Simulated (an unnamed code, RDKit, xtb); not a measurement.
# C6H10BN: which of the isomers drawn lies lowest?

A sample of isomers of C6H10BN is drawn. Aim: find which of them has the lowest free energy at 298.15 K, then its properties. The sample is small against all isomers, and the most stable one of this formula need not be in it.

Plan: many cheap relaxations first (GFN2-xTB), then density-functional screening, relaxation at r2SCAN-D4/def2-SVP, vibrations (at GFN2-xTB) and a final energy. The numbers are computed, not measured.

## (1) Possible bonding patterns

Isomers were taken from a list of plausible structures; this is a sample, not all of them. That gives 14 candidates.

| label | SMILES | spin |
| --- | --- | --- |
| c080 | NB[C@@H]1CCC12C=C2 | singlet |
| c167 | [BH3-][n+]1ccc(C)cc1 | singlet |
| c200 | C#CCC(=C)BNC | singlet |
| c278 | CC#[N+][BH2-]C1=C(C)C1 | singlet |
| c284 | C#CC[B@H-](C#C)[NH2+]C | singlet |
| c442 | C#C[BH2-][N+]#CCCC | singlet |
| c482 | [BH3-][NH2+]c1ccccc1 | singlet |
| c506 | CB(C)/N=C\C1=CC1 | singlet |
| c594 | C=C=CCNBC=C | singlet |
| c609 | C#C[B@H-](CC)[N+]#CC | singlet |
| c812 | BNCCC=C=C=C | singlet |
| c874 | CC#C[BH2-][N+]#CCC | singlet |
| c959 | C#C[C@@H]1CCCB1N | singlet |
| c979 | C#CCB(C)/N=C\C | singlet |

Candidates are built by distance geometry, with a force field where one applies, in up to four conformers (letters a to d).

## (2) Cheap relaxation of all starts

All 40 starts are relaxed the same way. One of them, c200b (taken from a list of plausible isomers, embedded by distance geometry and UFF), in full:

start.xyz

```xyz
18
c200b
C      2.286020    -1.943279    -1.683726
C      1.460020    -1.100988    -1.698686
C      0.450536     0.019979    -1.805113
C      0.429183     0.784930    -0.515607
C      1.192799     1.903632    -0.420547
C     -1.755273    -1.341240     1.951795
B     -0.376348     0.299112     0.701391
N     -1.187842    -1.040482     0.648362
H      3.033632    -2.732355    -1.543886
H     -0.537960    -0.455934    -1.972377
H      0.686443     0.638661    -2.694164
H      1.175236     2.520135     0.465807
H      1.816572     2.239683    -1.249323
H     -0.305272     0.923173     1.743497
H     -1.949597    -0.887974    -0.013171
H     -0.882462    -1.488630     2.744151
H     -2.291443    -2.297935     1.920822
H     -2.421604    -0.538637     2.285670
```

The run is started by

```bash
$ xtb start.xyz --gfn 2 --opt
```

The log of the run, shortened:

```text
* xtb version 6.7.1
[...]
          :  # basis functions                  42          :
[...]
          :  # electrons                        42          :
[...]
          :  Hamiltonian                  GFN2-xTB          :
[...]
          :  net charge                          0          :
          :  unpaired electrons                  0          :
[...]
   *** convergence criteria satisfied after 13 iterations ***
[...]
   *** GEOMETRY OPTIMIZATION CONVERGED AFTER 53 ITERATIONS ***
[...]
   *** convergence criteria satisfied after 3 iterations ***
[...]
         ::                     SUMMARY                     ::
         :::::::::::::::::::::::::::::::::::::::::::::::::::::
         :: total energy             -22.022379160965 Eh    ::
         :: gradient norm              0.000409926321 Eh/a0 ::
         :: HOMO-LUMO gap              4.229146889606 eV    ::
         ::.................................................::
         :: SCC energy               -22.442480965192 Eh    ::
         :: -> isotropic ES            0.029410905151 Eh    ::
         :: -> anisotropic ES          0.006758852347 Eh    ::
         :: -> anisotropic XC          0.019930500597 Eh    ::
         :: -> dispersion             -0.011890247436 Eh    ::
         :: repulsion energy           0.420101804228 Eh    ::
         :: add. restraining           0.000000000000 Eh    ::
         :: total charge               0.000000000000 e     ::
         :::::::::::::::::::::::::::::::::::::::::::::::::::::
[...]
        21        2.0000           -0.3785447             -10.3007 (HOMO)
        22                         -0.2231264              -6.0716 (LUMO)
[...]
     #   Z          covCN         q      C6AA      α(0)
     1   6          1.909    -0.124    34.578     9.497
     2   6          1.968    -0.026    31.746     9.099
     3   6          3.811    -0.046    21.380     6.582
     4   6          2.865    -0.062    29.539     8.909
     5   6          2.844    -0.090    30.248     9.013
     6   6          3.684    -0.039    21.481     6.636
     7   5          2.686     0.217    18.230     7.172
     8   7          2.609    -0.217    25.752     7.537
     9   1          0.928     0.065     2.141     2.288
    10   1          0.924     0.047     2.359     2.402
    11   1          0.924     0.050     2.325     2.384
    12   1          0.926     0.027     2.622     2.532
    13   1          0.925     0.022     2.698     2.569
    14   1          0.938    -0.110     5.924     3.805
[...]
molecular dipole:
                 x           y           z       tot (Debye)
 q only:       -0.503      -0.379       0.114
   full:       -0.438      -0.544      -0.083       1.788
molecular quadrupole (traceless):
[...]
          | TOTAL ENERGY              -22.022379160965 Eh   |
          | GRADIENT NORM               0.000409926321 Eh/α |
          | HOMO-LUMO GAP               4.229146889606 eV   |
           -------------------------------------------------
[...]
```

## (3) Distinct minima at GFN2-xTB

40 of the 40 relaxations converged; 1 ended on a minimum already found. 39 distinct structures remain, the lowest 22 here:

| label | start | SMILES after | spin | energy (kcal/mol) |
| --- | --- | --- | --- | --- |
| c167a | drawn | [BH3-][n+]1ccc(C)cc1 | singlet | 0.0 |
| c482a | drawn | [BH3-][NH2+]c1ccccc1 | singlet | 13.4 |
| c959c | drawn | C#C[C@@H]1CCCB1N | singlet | 33.8 |
| c959b | drawn | C#C[C@@H]1CCCB1N | singlet | 34.3 |
| c979a | drawn | C#CCB(C)/N=C\C | singlet | 49.9 |
| c979d | drawn | C#CCB(C)/N=C\C | singlet | 49.9 |
| c979b | drawn | C#CCB(C)/N=C\C | singlet | 50.2 |
| c979c | drawn | C#CCB(C)/N=C\C | singlet | 50.3 |
| c812a | drawn | BNCCC=C=C=C | singlet | 52.8 |
| c812b | drawn | BNCCC=C=C=C | singlet | 53.4 |
| c812c | drawn | BNCCC=C=C=C | singlet | 53.6 |
| c812d | drawn | BNCCC=C=C=C | singlet | 54.4 |
| c200b | drawn | C#CCC(=C)BNC | singlet | 54.8 |
| c200c | drawn | C#CCC(=C)BNC | singlet | 56.2 |
| c200d | drawn | C#CCC(=C)BNC | singlet | 57.0 |
| c200a | drawn | C#CCC(=C)BNC | singlet | 57.3 |
| c594b | drawn | C=C=CCNBC=C | singlet | 59.8 |
| c594a | drawn | C=C=CCNBC=C | singlet | 60.6 |
| c594d | drawn | C=C=CCNBC=C | singlet | 61.1 |
| c594c | drawn | C=C=CCNBC=C | singlet | 61.4 |
| c874a | drawn | CC#C[BH2-][N+]#CCC | singlet | 61.5 |
| c080c | drawn | NB[C@@H]1CCC12C=C2 | singlet | 61.7 |

## (4) Single points on the low minima

A choice of the minima (the low ones first, few conformers of a pattern, up to a cap) and the lowest that fell apart get a single point at r2SCAN-D4/def2-SVP on the tight-binding geometry, and one at HF/STO-3G for comparison. The lowest singlets are also tried as triplets at the same geometry (label ending in t). The first, c167a:

input.yaml

```yaml
crystal:
  periodic: [false, false, false]
  atoms:
    - {symbol: C, position_ang: [1.269045, 0.785819, 1.184983]}
    - {symbol: C, position_ang: [0.722285, 1.877017, 0.543453]}
    - {symbol: C, position_ang: [-0.023984, 1.696225, -0.618897]}
    - {symbol: C, position_ang: [-0.664405, 2.845066, -1.325021]}
    - {symbol: C, position_ang: [-0.164392, 0.387668, -1.073344]}
    - {symbol: C, position_ang: [0.414718, -0.649346, -0.371672]}
    - {symbol: B, position_ang: [1.802401, -1.657562, 1.473011]}
    - {symbol: N, position_ang: [1.119857, -0.459516, 0.740333]}
    - {symbol: H, position_ang: [1.879285, -1.383195, 2.631358]}
    - {symbol: H, position_ang: [2.888559, -1.739283, 0.972904]}
    - {symbol: H, position_ang: [1.153541, -2.635449, 1.261157]}
    - {symbol: H, position_ang: [1.850722, 0.893877, 2.087516]}
    - {symbol: H, position_ang: [0.872351, 2.866156, 0.947987]}
    - {symbol: H, position_ang: [-1.660087, 3.017876, -0.914976]}
    - {symbol: H, position_ang: [-0.769949, 2.638504, -2.387108]}
    - {symbol: H, position_ang: [-0.084704, 3.755121, -1.191763]}
    - {symbol: H, position_ang: [-0.727153, 0.177246, -1.969836]}
    - {symbol: H, position_ang: [0.320979, -1.673606, -0.698210]}
basis:
  gaussian:
    orbitals: def2-SVP
scf:
  lower_state_search: "off"
hamiltonian:
  xc: r2scan
  dispersion: d4
magnetization:
  spin_polarized: false
```

The run is started by

```bash
$ dft run input.yaml --threads 4 --pin off --max-ram 7830MiB --events-out events.jsonl --progress --plain --runs-dir runs
```

The log of the run, shortened:

```text
Warning: RAYON_NUM_THREADS=4 ignored (pool sized by the plan → 4); use --threads N
Functional definition: r2SCAN
  name "r2SCAN"
[...]
1854 factors; their error is unknown
[...]
mean field -8539.91014771 eV, -313.8359093692 hartree, gradient 5.9e-6 eV, S^2 0.000000; 0 other end points of the search recorded, 0 dependent functions left out
reference -8539.91016000 eV, -313.8359098210 hartree; 29, 29 occupied and 133, 133 virtual orbitals, 1854 factors
Total energy: -8540.03433700 eV, -313.8404732417 hartree
Checks for a lower state left out: stability, starts, cluster_reference, orbital_swaps, neighbouring_geometries, increment
```

Wall time 2.3 s (4 threads of Arm Neoverse V1, shared host); peak memory 0.22 GiB.

Relative energies in kcal/mol, each column from its lowest structure that stays in one piece:

| label | SMILES | spin | GFN2-xTB | HF/STO-3G | r2SCAN-D4/def2-SVP |
| --- | --- | --- | --- | --- | --- |
| c167a | [BH3-][n+]1ccc(C)cc1 | singlet | 0.0 | 12.8 | 0.0 |
| c482a | [BH3-][NH2+]c1ccccc1 | singlet | 13.4 | 21.6 | 4.2 |
| c959c | C#C[C@@H]1CCCB1N | singlet | 33.8 | 0.0 | 7.7 |
| c959b | C#C[C@@H]1CCCB1N | singlet | 34.3 | 0.9 | 8.9 |
| c167at | [BH3-][n+]1ccc(C)cc1 | triplet | – | – | 85.9 |
| c482at | [BH3-][NH2+]c1ccccc1 | triplet | – | – | 100.0 |
| c959ct | C#C[C@@H]1CCCB1N | triplet | – | – | 134.9 |

## (5) Relaxing the best candidates

3 candidates are relaxed at r2SCAN-D4/def2-SVP (chosen among the lowest in one piece). The first, c167a:

Edit input.yaml of step 4 so:

```diff
@@ -24,4 +24,3 @@
     orbitals: def2-SVP
-scf:
-  lower_state_search: "off"
+total_charge: 0
 hamiltonian:
@@ -29,3 +28,5 @@
   dispersion: d4
-magnetization:
-  spin_polarized: false
+scf:
+  lower_state_search: "off"
+relax:
+  f_tol: 0.006
```

The run is started by

```bash
$ dft run input.yaml --threads 4 --pin off --max-ram 7830MiB --events-out events.jsonl --progress --plain --runs-dir runs
```

The log of the run, shortened:

```text
Warning: RAYON_NUM_THREADS=4 ignored (pool sized by the plan → 4); use --threads N
[...]
[... 2 set-up lines as earlier in the session ...]
[...]
1854 factors; their error is unknown
[...]
mean field -8539.91014611 eV, -313.8359093105 hartree, gradient 9.7e-6 eV, S^2 0.000000; 0 other end points of the search recorded, 0 dependent functions left out
[...]
reference -8539.91015841 eV, -313.8359097624 hartree; 29, 29 occupied and 133, 133 virtual orbitals, 1854 factors
relax step   1: F+E_penalty+E_count = -8540.03432311 eV  Δ(F+E_penalty+E_count) = +0.000e0 eV  max|allowed force component| = 6.788e-1 eV/Å  Δτ_max = 0.0000 Å  (19 SCF iters, accepted)
[...]
relax step   4: F+E_penalty+E_count = -8540.13583930 eV  Δ(F+E_penalty+E_count) = -4.489e-4 eV  max|allowed force component| = 2.817e-2 eV/Å  Δτ_max = 0.0053 Å  (22 SCF iters, accepted)
[...]
Atom 9 at     2.946010    -1.780737     0.979912 Å, force    -0.000997     0.000693    -0.000114 eV/Å
Atom 10 at     1.145799    -2.678782     1.259855 Å, force    -0.000418     0.000412    -0.000618 eV/Å
Atom 11 at     1.857469     0.891594     2.114392 Å, force    -0.000628    -0.001610    -0.000564 eV/Å
Atom 12 at     0.875468     2.890432     0.959942 Å, force    -0.001097    -0.000472    -0.001011 eV/Å
Atom 13 at    -1.681616     3.048610    -0.931181 Å, force     0.000241    -0.000166     0.000077 eV/Å
Atom 14 at    -0.784611     2.662775    -2.412969 Å, force    -0.000155     0.000065     0.000194 eV/Å
Atom 15 at    -0.093220     3.788802    -1.208122 Å, force    -0.000343    -0.000060     0.000024 eV/Å
Atom 16 at    -0.743065     0.170833    -1.990592 Å, force    -0.000276     0.001441     0.000997 eV/Å
Atom 17 at     0.315123    -1.700131    -0.697174 Å, force     0.000900     0.000376     0.001531 eV/Å
Dipole moment:    -0.659936     1.175976    -0.720972 e Å
Checks for a lower state left out: stability, starts, cluster_reference, orbital_swaps, neighbouring_geometries, increment
```

Run time: 14 s. Hardware: 4 threads of Arm Neoverse V1, shared host; peak memory 0.23 GiB.

Energy change by step (eV): 0.0000, -0.0898, -0.1011, -0.1015, -0.1016.

After the run. Some bond lengths: C1–C2 1.388 Å, C2–C3 1.404 Å, C3–C4 1.498 Å, C3–C5 1.404 Å, C5–C6 1.389 Å, C1–N8 1.347 Å, C6–N8 1.347 Å, B7–N8 1.601 Å, B7–H9 1.224 Å, B7–H10 1.229 Å, B7–H11 1.224 Å, C1–H12 1.092 Å, C2–H13 1.093 Å, C4–H14 1.104 Å, C4–H15 1.100 Å, C4–H16 1.100 Å. Some angles: C1–C2–C3 120.2°, C2–C1–N8 122.3°, C2–C3–C4 121.7°, C2–C3–C5 116.5°, C4–C3–C5 121.7°, C3–C5–C6 120.2°, C5–C6–N8 122.3°, C1–N8–C6 118.5°, C1–N8–B7 120.7°, C6–N8–B7 120.8°.

## (6) After refinement

| label | spin | r2SCAN-D4/def2-SVP (kcal/mol) | r2SCAN-D4/def2-SVP, relaxed (kcal/mol) | time |
| --- | --- | --- | --- | --- |
| c167a | singlet | 0.0 | 0.0 | 14 s |
| c482a | singlet | 4.2 | 4.1 | 20 s |
| c959c | singlet | 7.7 | 7.6 | 27 s |

c167a: Some bond lengths: C1–C2 1.388 Å, C2–C3 1.404 Å, C3–C4 1.498 Å, C3–C5 1.404 Å, C5–C6 1.389 Å, C1–N8 1.347 Å, C6–N8 1.347 Å, B7–N8 1.601 Å, B7–H9 1.224 Å, B7–H10 1.229 Å, B7–H11 1.224 Å, C1–H12 1.092 Å, C2–H13 1.093 Å, C4–H14 1.104 Å, C4–H15 1.100 Å, C4–H16 1.100 Å. Some angles: C1–C2–C3 120.2°, C2–C1–N8 122.3°, C2–C3–C4 121.7°, C2–C3–C5 116.5°, C4–C3–C5 121.7°, C3–C5–C6 120.2°, C5–C6–N8 122.3°, C1–N8–C6 118.5°, C1–N8–B7 120.7°, C6–N8–B7 120.8°.

c482a: Some bond lengths: C1–C2 1.396 Å, C2–C3 1.397 Å, C3–C4 1.398 Å, C4–C5 1.398 Å, C1–C6 1.396 Å, C5–C6 1.397 Å, C1–N8 1.445 Å, B7–N8 1.663 Å, B7–H9 1.222 Å, B7–H10 1.222 Å, B7–H11 1.225 Å, N8–H12 1.023 Å, N8–H13 1.023 Å, C2–H14 1.094 Å, C3–H15 1.093 Å, C4–H16 1.093 Å. Some angles: C1–C2–C3 119.4°, C2–C1–C6 120.8°, C2–C1–N8 119.5°, C6–C1–N8 119.5°, C2–C3–C4 120.3°, C3–C4–C5 119.8°, C4–C5–C6 120.3°, C1–C6–C5 119.4°, C1–N8–B7 114.9°, C1–C2–H14 120.0°.

c959c: Some bond lengths: C1–C2 1.218 Å, C2–C3 1.448 Å, C3–C4 1.551 Å, C4–C5 1.535 Å, C5–C6 1.543 Å, C3–B7 1.607 Å, C6–B7 1.587 Å, B7–N8 1.391 Å, C1–H9 1.074 Å, C3–H10 1.113 Å, C4–H11 1.105 Å, C4–H12 1.103 Å, C5–H13 1.103 Å, C5–H14 1.106 Å, C6–H15 1.103 Å, C6–H16 1.109 Å. Some angles: C1–C2–C3 177.2°, C2–C3–C4 117.5°, C2–C3–B7 116.0°, C4–C3–B7 102.0°, C3–C4–C5 104.2°, C4–C5–C6 105.5°, C5–C6–B7 103.5°, C3–B7–C6 107.3°, C3–B7–N8 123.7°, C6–B7–N8 128.9°.

## (7) Vibrations and thermal terms

The lowest few in one piece go on as finalists. In this search the thermal terms come from GFN2-xTB at its own nearest minimum. The first, c167a:

start.xyz

```xyz
18
c167a
C      1.270393     0.796597     1.198046
C      0.718807     1.890811     0.545457
C     -0.030947     1.709964    -0.627510
C     -0.672315     2.862965    -1.337628
C     -0.174437     0.390101    -1.082776
C      0.404591    -0.658513    -0.380391
B      1.829999    -1.690362     1.487684
N      1.121625    -0.462528     0.742809
H      1.893995    -1.389811     2.672120
H      2.946010    -1.780737     0.979912
H      1.145799    -2.678782     1.259855
H      1.857469     0.891594     2.114392
H      0.875468     2.890432     0.959942
H     -1.681616     3.048610    -0.931181
H     -0.784611     2.662775    -2.412969
H     -0.093220     3.788802    -1.208122
H     -0.743065     0.170833    -1.990592
H      0.315123    -1.700131    -0.697174
```

The run is started by

```bash
$ xtb start.xyz --gfn 2 --ohess tight
```

The log of the run, shortened:

```text
* xtb version 6.7.1
[...]
          :  # basis functions                  42          :
[...]
          :  # electrons                        42          :
[...]
          :  Hamiltonian                  GFN2-xTB          :
[...]
          :  net charge                          0          :
          :  unpaired electrons                  0          :
[...]
   *** convergence criteria satisfied after 12 iterations ***
[...]
   *** GEOMETRY OPTIMIZATION CONVERGED AFTER 7 ITERATIONS ***
[...]
   *** convergence criteria satisfied after 3 iterations ***
[...]
         ::                     SUMMARY                     ::
         :::::::::::::::::::::::::::::::::::::::::::::::::::::
         :: total energy             -22.109695924805 Eh    ::
         :: gradient norm              0.000124204481 Eh/a0 ::
         :: HOMO-LUMO gap              2.231768307897 eV    ::
         ::.................................................::
         :: SCC energy               -22.478351730634 Eh    ::
         :: -> isotropic ES            0.043456338519 Eh    ::
         :: -> anisotropic ES          0.007167406215 Eh    ::
         :: -> anisotropic XC          0.015792313297 Eh    ::
         :: -> dispersion             -0.013838134269 Eh    ::
         :: repulsion energy           0.368655805829 Eh    ::
         :: add. restraining           0.000000000000 Eh    ::
         :: total charge              -0.000000000000 e     ::
         :::::::::::::::::::::::::::::::::::::::::::::::::::::
[...]
        21        2.0000           -0.3554581              -9.6725 (HOMO)
        22                         -0.2734421              -7.4407 (LUMO)
[...]
molecular dipole:
                 x           y           z       tot (Debye)
 q only:       -0.984       1.802      -1.118
   full:       -1.130       2.076      -1.291       6.845
molecular quadrupole (traceless):
[...]
          | TOTAL ENERGY              -22.109695924805 Eh   |
          | TOTAL ENTHALPY            -21.955559936005 Eh   |
          | TOTAL FREE ENERGY         -21.998217570539 Eh   |
          | GRADIENT NORM               0.000124202731 Eh/α |
[...]
```

## (8) Thermal terms of the finalists

As xtb prints them, at 298.15 K, with its own treatment of low modes:

| label | SMILES | spin | lowest mode (cm⁻¹) | zero-point (kcal/mol) | G − E (kcal/mol) |
| --- | --- | --- | --- | --- | --- |
| c167a | [BH3-][n+]1ccc(C)cc1 | singlet | 18 | 90.8 | 70.0 |
| c482a | [BH3-][NH2+]c1ccccc1 | singlet | 68 | 91.9 | 71.7 |
| c959c | C#C[C@@H]1CCCB1N | singlet | 67 | 93.7 | 73.1 |

## (9) Energies at the top level

Single points at CCSD(T)/def2-SVP + MP2/def2-TZVPP - MP2/def2-SVP on the refined geometries decide the order.

c167a, CCSD(T)/def2-SVP:

input.yaml

```yaml
crystal:
  periodic: [false, false, false]
  atoms:
    - {symbol: C, position_ang: [1.270393, 0.796597, 1.198046]}
    - {symbol: C, position_ang: [0.718807, 1.890811, 0.545457]}
    - {symbol: C, position_ang: [-0.030947, 1.709964, -0.627510]}
    - {symbol: C, position_ang: [-0.672315, 2.862965, -1.337628]}
    - {symbol: C, position_ang: [-0.174437, 0.390101, -1.082776]}
    - {symbol: C, position_ang: [0.404591, -0.658513, -0.380391]}
    - {symbol: B, position_ang: [1.829999, -1.690362, 1.487684]}
    - {symbol: "N", position_ang: [1.121625, -0.462528, 0.742809]}
    - {symbol: H, position_ang: [1.893995, -1.389811, 2.672120]}
    - {symbol: H, position_ang: [2.946010, -1.780737, 0.979912]}
    - {symbol: H, position_ang: [1.145799, -2.678782, 1.259855]}
    - {symbol: H, position_ang: [1.857469, 0.891594, 2.114392]}
    - {symbol: H, position_ang: [0.875468, 2.890432, 0.959942]}
    - {symbol: H, position_ang: [-1.681616, 3.048610, -0.931181]}
    - {symbol: H, position_ang: [-0.784611, 2.662775, -2.412969]}
    - {symbol: H, position_ang: [-0.093220, 3.788802, -1.208122]}
    - {symbol: H, position_ang: [-0.743065, 0.170833, -1.990592]}
    - {symbol: H, position_ang: [0.315123, -1.700131, -0.697174]}
basis:
  gaussian:
    orbitals: def2-SVP
correlation:
  method: ccsd_t
  frozen_orbitals: {C: 1, "N": 1, H: 0, B: 1}
```

The run is started by

```bash
$ dft run input.yaml --threads 4 --pin off --max-ram 7830MiB --events-out events.jsonl --progress --plain --runs-dir runs
```

The log of the run, shortened:

```text
Warning: RAYON_NUM_THREADS=4 ignored (pool sized by the plan → 4); use --threads N
Functional definition: HF
  name "HF"
[...]
1677 factors; integrals over basis functions are off by at most 1.5e-3 eV
[...]
mean field -8488.04733488 eV, -311.9299861517 hartree, gradient 1.9e-6 eV, S^2 0.000000; 0 other end points of the search recorded, 0 dependent functions left out; unrestricted orbitals would lower it
8 core orbitals not correlated: weight in the atoms' cores, before any rotation towards them, 1.000 or more for the frozen orbitals, at most 0.000 for the correlated occupied ones
reference -8488.04733488 eV, -311.9299861517 hartree; 21, 21 occupied and 133, 133 virtual orbitals, 1677 factors
second order -29.04319175 eV of doubles, -0.00000000 eV of singles
cycle   1  -29.70065662 eV  change   -6.6e-1 eV  update   1.4e-1
[...]
cycle  10  -30.79497293 eV  change    3.3e-5 eV  update   3.0e-5
perturbative correction -1.27382980 eV, -0.0468123817 hartree
Total energy: -8520.11613761 eV, -313.1084929148 hartree
```

Wall time 57 s (4 threads of Arm Neoverse V1, shared host); peak memory 1.9 GiB.

(Part 1 of 2 ends here.)
